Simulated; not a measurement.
# LiLaO2 (I-III-VI2 or I-V-VI2 ordering on rocksalt lattice): Wannier runs under varied settings

Which of these Wannier inputs for LiLaO2 (I-III-VI2 or I-V-VI2 ordering on rocksalt lattice) end well? Each is run as it stands.

Computed with an electronic-structure code (plane waves, PAW; the settings change from run to run, as each input shows, unless a step's input says otherwise).

2 further runs of the same task are left out: 2 that didn't finish. Runs told in other sessions of the task aren't counted.

## 1. The starting structure

Symmetry: R-3m, No. 166, trigonal system. Conventional cell: a = 3.631 Å, b = 3.631 Å, c = 15.116 Å, α = 90.00°, β = 90.00°, γ = 120.00°. Around Li (site symmetry -3m) lie 6 O at 2.46 Å. La (site symmetry -3m) has 6 O at 2.43 Å in its first shell of neighbours. Around O (site symmetry 3m) lie 3 La at 2.43 Å and 3 Li at 2.46 Å.

Structure file:

```xyz
4
Lattice="1.8155 1.0482 5.0388 -1.8155 1.0482 5.0388 0.0000 -2.0964 5.0388" Properties=species:S:1:pos:R:3 pbc="T T T"
Li    1.8155    1.0482    5.0388
La    0.0000    0.0000    7.5582
O     0.0000    0.0000    3.7434
O     0.0000    0.0000   11.3731
```

Cell and atoms come from an earlier r2SCAN relaxation. No run includes spin-orbit coupling, which matters for La.

## 2. Input 1

Input file input.yaml:

```yaml
crystal:
  lattice:
    - [1.8155160982, 1.048188708, 5.0388302373]
    - [-1.8155160982, 1.048188708, 5.0388302373]
    - [0.0, -2.096377416, 5.0388302373]
  atoms:
    - { symbol: Li, position: [1.0, 0.0, 0.0] }
    - { symbol: La, position: [0.5, 0.5, 0.5] }
    - { symbol: O, position: [0.2476386855, 0.2476386855, 0.2476386855] }
    - { symbol: O, position: [0.7523613145, 0.7523613145, 0.7523613145] }
kpoints:
  mp_grid: { grid: [6, 6, 6] }
  band_path:
    path:
      - [[0.0, 0.0, 0.0], [0.5, 0.5, 0.5], [0.8044845009156, 0.1955154990844, 0.5]]
      - [[0.5, -0.1955154990844, 0.1955154990844], [0.5, 1.071544394272e-17, -2.462405251798e-17], [0.0, 0.0, 0.0], [0.3477577495422, -0.3477577495422, 3.294365328382e-17]]
      - [[0.6522422504578, 9.210988080686e-17, 0.3477577495422], [0.5, 2.143088788544e-17, 0.5], [0.0, 0.0, 0.0]]
    npoints: 10
hamiltonian:
  xc: pbe
scf:
  occupations: { method: fixed }
  n_extra_bands: 11
output:
  forces: false
  stress: false
  eigenvalues: true
  wannier:
    kmesh: [6, 6, 6]
    projections: [{ species: La, l: d, shell: 5 }, { species: O, l: p, shell: 2 }]
    minimise: true
    write_hr: true
    conv_tol: 1.0e-08
    max_iter: 3000
    disentanglement: { window: [-2.59, 20.45], frozen_window: [1.41, 12.45] }
  write_density: true
  write_potential: true
  elf: true
  volumetric_format: npy
```

Command:

```console
> dft run input.yaml --threads 4 --pin off --max-ram 3686MiB --backend cpu --events-out ev --progress --plain --runs-dir out
```

The program printed:

```text
Warning: RAYON_NUM_THREADS=4 ignored (pool sized by the plan → 4); use --threads N
basis.fft_grid_basis auto: the FFT boxes are laid along the combinations [[1, -1, 0], [0, 1, 0], [0, -1, 1]] of the cell's own vectors, 3.631, 5.458 and 3.631 Å long. The dense box has 25×40×25 points. Along the cell's own vectors, as sized, it would have 40×40×40, 2.56 times as many. Of the 12 symmetry operations that the crystal satisfies within crystal.symmetry.tolerance (time reversal apart; of a slab, those that keep its plane) the dense box along the cell's own vectors carries 12, and the one as laid loses 8 of those. basis.fft_grid_basis: typed keeps the cell's own vectors: state it where this run's energies or levels are differenced outside the engine with another run's, or held beside a run that keeps those vectors. Those combinations have planes normal to reciprocal vector 3, as the cell's own vectors have. Each planar average written beside output.write_density, output.write_potential has a row for each plane of the box: 25. The volumetric files lie along those combinations, not along the cell's own vectors: a cube or XSF file states them, and fields.json those of NumPy files.
La: projections on atomic orbitals take those of the free atom [Kr 4d10] 4f0 5s2 5p6 5d1 6s2, of charge +0.00 (hamiltonian.pseudopotentials.projection_atoms); the dataset's partial waves leave at most 1.9e-5 of an orbital's norm unspanned inside its sphere
scf.n_extra_bands = 11 over 13 filled bands (N_el = 26.0): the run solves 24 bands
Engine: dft, aarch64-unknown-linux-gnu
Pseudopotentials: kind: paw
Pseudopotential: Li, paw, valence charge 3, recommended cutoff 420 eV (normal), Li.paw
Pseudopotential: La, paw, valence charge 11, recommended cutoff 420 eV (normal), La.paw
Pseudopotential: O, paw, valence charge 6, recommended cutoff 420 eV (normal), O.paw
Functional definition: PBE
  parameter kappa = 0.804
  parameter beta = 0.06672455060314922
  exchange = pbe_x(kappa = kappa, mu = beta*pi^2/3)
  correlation = pbe_c(beta = beta)
Crystal: 4 atoms, lattice volume = 57.533 Å³
Basis set: ecut = 420 eV, 1109 PW (Γ), FFT grids on a1−a2, a2, −a2+a3
Bands: 24, of which v1, the nominal top of the filled ones, is band 13 counted from 1 (12 counted from 0)
Symmetry: 12 space group operations
Space group: R-3m (ITA 166), of the structure as read, at distance tolerance 3.9e-5 Å
k-points: 32 of 216
Non-local potential: Li, projectors of the file, l = 0: 3, l = 1: 2, l = 2: 1
Non-local potential: La, projectors of the file, l = 0: 3, l = 1: 2, l = 2: 2, l = 3: 3
Non-local potential: O, projectors of the file, l = 0: 2, l = 1: 2, l = 2: 1
PAW form: soft (Blöchl's): semilocal exchange-correlation on the pseudo side does not see the compensation charge
PAW one-centre angular grid: Li, 110 points (default); XC on 64 Gauss nodes
PAW one-centre angular grid: La, 590 points (default); XC on 64 Gauss nodes
PAW one-centre angular grid: O, 110 points (default); XC on 64 Gauss nodes
Initial density: superposition of atomic densities (neutral atoms: chi_scale 0, normalization atom), corrected by the library's trained network
Initial wavefunctions: pseudopotential atomic-orbital guess
Functional: x = pbe(κ = 0.804, μ = 0.2195149727645171), c = pbe(β = 0.06672455060314922)
SCF iter   1: F=—  HF=-7595.203621 eV  |F-HF|=—  |Δ(HF+E_count)|=         —  Δρ=1.68e-3  dr2=1.79e-3  ethr=1.77e-3  ⟨swp⟩=4.1  Hψ=2747  notcnv=0  defer=212
preconditioner: auto → none  [insulator: Δε(μ)=4.054 eV  Ē_g=13.069 eV  n_scr=14 (ndim 8)  ℏωp=23.0 eV  f_vac=0.000  ε∞_Penn≈4.1]
SCF iter   2: F=—  HF=-7595.202995 eV  |F-HF|=—  |Δ(HF+E_count)|=   6.27e-4  Δρ=1.03e-3  dr2=6.39e-4  ethr=6.88e-6  ⟨swp⟩=2.1  Hψ=1469  notcnv=0  defer=287
SCF iter   3: F=—  HF=-7595.203018 eV  |F-HF|=—  |Δ(HF+E_count)|=   2.35e-5  Δρ=7.23e-4  dr2=1.66e-4  ethr=2.46e-6  ⟨swp⟩=2.0  Hψ=968  notcnv=0  defer=287
SCF iter   4: F=—  HF=-7595.203075 eV  |F-HF|=—  |Δ(HF+E_count)|=   5.73e-5  Δρ=2.57e-4  dr2=1.58e-5  ethr=6.38e-7  ⟨swp⟩=2.0  Hψ=863  notcnv=0  defer=107
SCF iter   5: F=—  HF=-7595.203112 eV  |F-HF|=—  |Δ(HF+E_count)|=   3.64e-5  Δρ=6.43e-5  dr2=1.03e-6  ethr=6.10e-8  ⟨swp⟩=2.1  Hψ=927  notcnv=0  defer=89
SCF iter   6: F=-7595.203115 eV  HF=-7595.203115 eV  |F-HF|=1.00e-7  |Δ(HF+E_count)|=   3.21e-6  Δρ=1.07e-5  dr2=2.69e-8  ethr=3.85e-10  ⟨swp⟩=7.2  Hψ=3460  notcnv=0
SCF 1 converged in 6 iterations: F = -7595.203115 eV  dr2 = 2.69e-8
NSCF: frozen V_eff on 73 k-points
NSCF: frozen V_eff on 35 k-points
the Wannier pass solved 35 of the 216 points of its mesh, and has the states at the others by symmetry: states obtained by the crystal's operations at points that were solved too leave a residual of 4.63e-13 eV (read by the count's bands and the next), within 8.33e-6 eV
NSCF: frozen V_eff on 35 k-points
the Wannier pass solved 35 of the 216 points of its mesh, and has the states at the others by symmetry: states obtained by the crystal's operations at points that were solved too leave a residual of 4.66e-13 eV (read by the count's bands and the next), within 8.33e-6 eV
SCF converged after 6 iterations
Free energy (F): -7595.203115 eV
Harris-Foulkes:  -7595.203115 eV  (|F-HF|=1.00e-7)
Internal energy: -7595.203115 eV  (E = F + TS)
E sigma→0 (E₀):  -7595.203115 eV
Fermi energy:    7.408275 eV
--- Per-component energies (eV) ---
  E_band       = -114.426480
  E_kinetic    = 565.772753
  E_local      = -1145.905758  (includes V_loc(G=0)·N_el)
  E_nonlocal   = 159.333418
  E_hartree    = 403.591440
  E_xc         = -299.977218
  E_vxc        = -352.666879  (∫ρ·V_xc dr)
  E_paw        = -5753.911498  (= ΣΔE_a)
  E_vpaw       = -148.149539  (= ΣTr[D̂ρ^β])
  E_aug_tail   = 0.004783  (compensation charges beyond the density's cutoff)
  E_ewald      = -1524.111035
  E_smearing   = -0.000000  (= −TS)
  E_closure    = 0.000000  (closes the sum)
  Σ components = -7595.203115   (vs F -7595.203115, Δ=0.00e0)
--- Band table (eV; the first three rows and the last of 32) ---
  k-point 0: bands = ["-37.1910", "-22.3674", "-9.2466", "-8.1297", "-5.4504", "-5.4504", "-4.4509", "4.5472", "5.1832", "5.1832", "6.7286", "6.7286", "6.8723", "11.9116", "12.1774", "12.8465", "12.8465", "13.2193", "13.2517", "13.2517", "13.4133", "13.4541", "13.4541", "14.2492"]
  k-point 1: bands = ["-37.1906", "-22.3006", "-9.0964", "-8.6082", "-5.5670", "-5.2653", "-4.7204", "4.8481", "5.3181", "5.5153", "6.2592", "6.7361", "6.8609", "11.8089", "12.6488", "12.7106", "12.7617", "12.9490", "13.0349", "13.3229", "13.3435", "13.4359", "14.1253", "14.4108"]
  k-point 2: bands = ["-37.1898", "-22.1618", "-9.4634", "-8.6220", "-5.7869", "-5.7757", "-4.5762", "5.1219", "5.3840", "5.4302", "6.5507", "6.7460", "6.9607", "11.6744", "12.5851", "12.6133", "12.8472", "12.9185", "12.9275", "13.2370", "13.3408", "13.6644", "14.8763", "15.1098"]
  k-point 31: bands = ["-37.1909", "-22.3653", "-9.4325", "-7.9526", "-5.4538", "-5.4538", "-4.4084", "5.2789", "5.2789", "5.5525", "5.7056", "6.6459", "6.6459", "12.1731", "12.8405", "12.8458", "12.8458", "13.2193", "13.2762", "13.2762", "13.4485", "13.4485", "13.4666", "13.7857"]
Error: a combination of the trial orbitals is all but absent from the optimal subspace at ik = 0: its weight there is 2.4e-15 of the largest combination's or less, which the computation cannot tell from zero, so that the projections give no starting gauge (the trial orbitals are those of output.wannier.projections, and ik = 0 is k-point 1 of the .win and .amn files); move output.wannier.disentanglement.frozen_window, whose bands are always kept in the subspace
```

Wall time 12 s (4 threads of Arm Neoverse V1, shared host); peak memory 0.45 GiB.

**Diagnosis.** It ended in an error. Some combination of the trial orbitals has almost no weight, at one k point, in the states chosen from the window. To mend it, choose trial orbitals that match the bands, or move the windows as the message advises.

## 3. Input 2

Changes to input.yaml since step 2:

```diff
@@ -19,3 +19,3 @@
 hamiltonian:
-  xc: pbe
+  xc: r2scan
 scf:
@@ -34,6 +34,2 @@
     max_iter: 3000
-    disentanglement: { window: [-2.59, 20.45], frozen_window: [1.41, 12.45] }
-  write_density: true
-  write_potential: true
-  elf: true
-  volumetric_format: npy
+    disentanglement: { window: [-2.86, 20.63], frozen_window: [1.14, 12.63] }
```

Command:

```console
> dft run input.yaml --threads 4 --pin off --max-ram 3686MiB --backend cpu --events-out ev --progress --plain --runs-dir out
```

The program printed:

```text
Warning: RAYON_NUM_THREADS=4 ignored (pool sized by the plan → 4); use --threads N
basis.fft_grid_basis auto: the FFT boxes are laid along the combinations [[1, 0, -1], [0, 1, -1], [0, 0, 1]] of the cell's own vectors, 3.631, 3.631 and 5.458 Å long. The dense box has 27×27×40 points. Along the cell's own vectors, as sized, it would have 40×40×40, 2.19 times as many. Of the 12 symmetry operations that the crystal satisfies within crystal.symmetry.tolerance (time reversal apart; of a slab, those that keep its plane) the dense box along the cell's own vectors carries 12, and the one as laid loses 8 of those. basis.fft_grid_basis: typed keeps the cell's own vectors: state it where this run's energies or levels are differenced outside the engine with another run's, or held beside a run that keeps those vectors.
La: projections on atomic orbitals take those of the free atom [Kr 4d10] 4f0 5s2 5p6 5d1 6s2, of charge +0.00 (hamiltonian.pseudopotentials.projection_atoms); the dataset's partial waves leave at most 1.9e-5 of an orbital's norm unspanned inside its sphere
scf.n_extra_bands = 11 over 13 filled bands (N_el = 26.0): the run solves 24 bands
Engine: dft, aarch64-unknown-linux-gnu
Pseudopotentials: kind: paw
Pseudopotential: Li, paw, valence charge 3, recommended cutoff 500 eV (meta_gga), Li.paw
Pseudopotential: La, paw, valence charge 11, recommended cutoff 500 eV (meta_gga), La.paw
Pseudopotential: O, paw, valence charge 6, recommended cutoff 500 eV (meta_gga), O.paw
Functional definition: r2SCAN
  parameter k0 = 0.174
  parameter k1 = 0.065
  parameter a1 = 4.9479
  exchange = r2scan_x(k0 = k0, k1 = k1, a1 = a1)
  correlation = r2scan_c
Crystal: 4 atoms, lattice volume = 57.533 Å³
Basis set: ecut = 500 eV, 1453 PW (Γ), FFT grids on a1−a3, a2−a3, a3, exchange–correlation on 108×108×160 points (64 copies of the dense FFT grid, shifted against one another)
Bands: 24, of which v1, the nominal top of the filled ones, is band 13 counted from 1 (12 counted from 0)
Symmetry: 12 space group operations
Space group: R-3m (ITA 166), of the structure as read, at distance tolerance 3.9e-5 Å
k-points: 32 of 216
Non-local potential: Li, projectors of the file, l = 0: 3, l = 1: 2, l = 2: 1
Non-local potential: La, projectors of the file, l = 0: 3, l = 1: 2, l = 2: 2, l = 3: 3
Non-local potential: O, projectors of the file, l = 0: 2, l = 1: 2, l = 2: 1
PAW form: soft (Blöchl's): semilocal exchange-correlation on the pseudo side does not see the compensation charge
PAW frozen core: La, regenerated for the run's functional (the file was generated under x = pbe(κ = 0.804, μ = 0.2195149727645171), c = pbe(β = 0.06672455060314922))
PAW frozen core: O, regenerated for the run's functional (the file was generated under x = pbe(κ = 0.804, μ = 0.2195149727645171), c = pbe(β = 0.06672455060314922))
PAW one-centre angular grid: Li, 302 points (default); XC on 327 of its mesh's 2665 points in the sphere
PAW one-centre angular grid: La, 974 points (default); XC on 160 Gauss nodes
PAW one-centre angular grid: O, 302 points (default); XC on 160 Gauss nodes
Initial density: superposition of atomic densities (neutral atoms: chi_scale 0, normalization atom), corrected by the library's trained network
Initial wavefunctions: pseudopotential atomic-orbital guess
Functional: x = r2scan, c = r2scan; τ floored in thin density (d = 2e-4 eV/Å³)
SCF iter   1: F=—  HF=-7612.965948 eV  |F-HF|=—  |Δ(HF+E_count)|=         —  Δρ=1.29e-2  dr2=1.43e-1  dr2_τ=1.16e-1  ethr=1.77e-3  ⟨swp⟩=4.1  Hψ=2816  notcnv=0  defer=212
preconditioner: auto → none  [insulator: Δε(μ)=4.687 eV  Ē_g=14.384 eV  n_scr=14 (ndim 8)  ℏωp=23.0 eV  f_vac=0.000  ε∞_Penn≈3.5]
SCF iter   2: F=—  HF=-7613.080014 eV  |F-HF|=—  |Δ(HF+E_count)|=   1.14e-1  Δρ=1.31e-2  dr2=7.63e-2  dr2_τ=1.39e-2  ethr=5.50e-4  ⟨swp⟩=2.3  Hψ=1627  notcnv=0  defer=117
SCF iter   3: F=—  HF=-7613.063692 eV  |F-HF|=—  |Δ(HF+E_count)|=   1.63e-2  Δρ=2.73e-3  dr2=3.22e-3  dr2_τ=2.63e-4  ethr=2.94e-4  ⟨swp⟩=2.0  Hψ=988  notcnv=0  defer=245
SCF iter   4: F=—  HF=-7613.063542 eV  |F-HF|=—  |Δ(HF+E_count)|=   1.50e-4  Δρ=1.04e-3  dr2=2.41e-4  dr2_τ=5.16e-5  ethr=1.24e-5  ⟨swp⟩=2.9  Hψ=1097  notcnv=0  defer=282
SCF iter   5: F=—  HF=-7613.063551 eV  |F-HF|=—  |Δ(HF+E_count)|=   8.99e-6  Δρ=1.43e-4  dr2=4.13e-6  dr2_τ=6.21e-7  ethr=9.26e-7  ⟨swp⟩=2.0  Hψ=932  notcnv=0  defer=181
SCF iter   6: F=—  HF=-7613.063556 eV  |F-HF|=—  |Δ(HF+E_count)|=   5.10e-6  Δρ=3.14e-5  dr2=4.26e-7  dr2_τ=2.75e-8  ethr=1.59e-8  ⟨swp⟩=2.1  Hψ=1151  notcnv=0  defer=89
SCF iter   7: F=-7613.063557 eV  HF=-7613.063557 eV  |F-HF|=5.52e-9  |Δ(HF+E_count)|=   2.52e-7  Δρ=4.18e-6  dr2=1.20e-8  dr2_τ=9.92e-10  ethr=3.85e-10  ⟨swp⟩=8.1  Hψ=3233  notcnv=0
SCF 1 converged in 7 iterations: F = -7613.063557 eV  dr2 = 1.20e-8
NSCF: frozen V_eff on 73 k-points
NSCF: frozen V_eff on 35 k-points
the Wannier pass solved 35 of the 216 points of its mesh, and has the states at the others by symmetry: states obtained by the crystal's operations at points that were solved too leave a residual of 3.57e-13 eV (read by the count's bands and the next), within 8.33e-6 eV
NSCF: frozen V_eff on 35 k-points
the Wannier pass solved 35 of the 216 points of its mesh, and has the states at the others by symmetry: states obtained by the crystal's operations at points that were solved too leave a residual of 4.01e-13 eV (read by the count's bands and the next), within 8.33e-6 eV
SCF converged after 7 iterations
Free energy (F): -7613.063557 eV
Harris-Foulkes:  -7613.063557 eV  (|F-HF|=5.52e-9)
Internal energy: -7613.063557 eV  (E = F + TS)
E sigma→0 (E₀):  -7613.063557 eV
Fermi energy:    7.141813 eV
--- Per-component energies (eV) ---
  E_band       = -132.762362
  E_kinetic    = 567.914261
  E_local      = -1146.871770  (includes V_loc(G=0)·N_el)
  E_nonlocal   = 156.486059
  E_hartree    = 405.006396
  E_xc         = -291.897803
  E_vxc        = -390.913841  (∫ρ·V_xc dr)
  E_paw        = -5779.596280  (= ΣΔE_a)
  E_vpaw       = -152.795022  (= ΣTr[D̂ρ^β])
  E_aug_tail   = 0.001985  (compensation charges beyond the density's cutoff)
  E_vtau       = 23.401485  (kinetic-family band-sum trace: ∫τ·v_τ [+ j·A + Jᵃ·Aᵃ] dr)
  E_ewald      = -1524.111035
  E_core_change = 0.004631  (= ΣΔE_core)
  E_smearing   = -0.000000  (= −TS)
  E_closure    = 0.000000  (closes the sum)
  Σ components = -7613.063557   (vs F -7613.063557, Δ=0.00e0)
--- Band table (eV; the first three rows and the last of 32) ---
  k-point 0: bands = ["-38.7622", "-23.5413", "-10.4385", "-9.3691", "-6.1670", "-6.1670", "-5.2496", "4.2556", "4.8571", "4.8571", "6.4379", "6.4379", "6.5889", "12.3401", "12.5097", "13.2386", "13.2386", "13.4609", "13.4609", "13.6275", "13.8126", "13.8645", "13.8645", "14.4904"]
  k-point 1: bands = ["-38.7618", "-23.4702", "-10.2961", "-9.8079", "-6.2847", "-6.0297", "-5.5125", "4.5523", "4.9924", "5.2078", "5.9865", "6.4475", "6.5736", "12.0762", "13.0558", "13.0665", "13.1467", "13.3264", "13.3929", "13.7173", "13.7478", "13.7756", "14.4165", "14.6954"]
  k-point 2: bands = ["-38.7610", "-23.3226", "-10.6342", "-9.8548", "-6.5433", "-6.5067", "-5.3813", "4.8283", "5.0600", "5.1660", "6.2631", "6.4673", "6.6775", "11.9083", "12.9621", "12.9647", "13.2175", "13.2886", "13.3183", "13.6257", "13.7508", "14.0174", "15.2342", "15.3802"]
  k-point 31: bands = ["-38.7622", "-23.5389", "-10.6258", "-9.1934", "-6.1705", "-6.1705", "-5.2050", "4.9582", "4.9582", "5.2558", "5.4416", "6.3467", "6.3467", "12.5010", "13.1927", "13.2352", "13.2352", "13.4989", "13.4989", "13.6276", "13.8598", "13.8598", "13.8751", "14.1105"]
Error: a combination of the trial orbitals is all but absent from the optimal subspace at ik = 0: its weight there is 2.4e-15 of the largest combination's or less, which the computation cannot tell from zero, so that the projections give no starting gauge (the trial orbitals are those of output.wannier.projections, and ik = 0 is k-point 1 of the .win and .amn files); move output.wannier.disentanglement.frozen_window, whose bands are always kept in the subspace
```

Run time: 16 s. Hardware: 4 threads of Arm Neoverse V1, shared host; peak memory 0.56 GiB.

What is wrong: The run stopped with an error. Some combination of the trial orbitals has almost no weight, at one k point, in the states chosen from the window. Fix: choose trial orbitals that match the bands, or move the windows as the message advises.

## 4. Input 3

Changes to input.yaml since step 3:

```diff
@@ -19,6 +19,6 @@
 hamiltonian:
-  xc: r2scan
+  xc: pbe
 scf:
   occupations: { method: fixed }
-  n_extra_bands: 11
+  n_extra_bands: 6
 output:
@@ -29,3 +29,3 @@
     kmesh: [6, 6, 6]
-    projections: [{ species: La, l: d, shell: 5 }, { species: O, l: p, shell: 2 }]
+    projections: [{ species: Si, l: p }]
     minimise: true
@@ -33,3 +33,2 @@
     conv_tol: 1.0e-08
-    max_iter: 3000
-    disentanglement: { window: [-2.86, 20.63], frozen_window: [1.14, 12.63] }
+    max_iter: 1000
```

Command:

```console
> dft run input.yaml --threads 4 --pin off --max-ram 3686MiB --backend cpu --events-out ev --progress --plain --runs-dir out
```

The program printed:

```text
Error: inconsistent input (output.wannier.projections[].species, crystal.atoms): output.wannier: Si is not a species of this cell
```

It took 0.11 s on 4 threads of Arm Neoverse V1, shared host; peak memory 0.084 GiB.

What is wrong: The program refused the input. The projections name an element that isn't in the cell. Fix: name an element of the cell.

## 5. How the runs ended

```tsv
input	settings	ended	fault	time
1	PBE, 11 functions, 6×6×6, window -2.59 to 20.45 eV, frozen 1.41 to 12.45 eV	stopped by an error	some combination of the trial orbitals has almost no weight, at one k point, in the states chosen from the window	12 s
2	r2SCAN, 11 functions, 6×6×6, window -2.86 to 20.63 eV, frozen 1.14 to 12.63 eV	stopped by an error	some combination of the trial orbitals has almost no weight, at one k point, in the states chosen from the window	16 s
3	PBE, 0 functions, 6×6×6	refused	the projections name an element that isn't in the cell	0.11 s
```

2 stopped by an error, 1 refused. No run passed without a fault or warning, so no result is quoted.
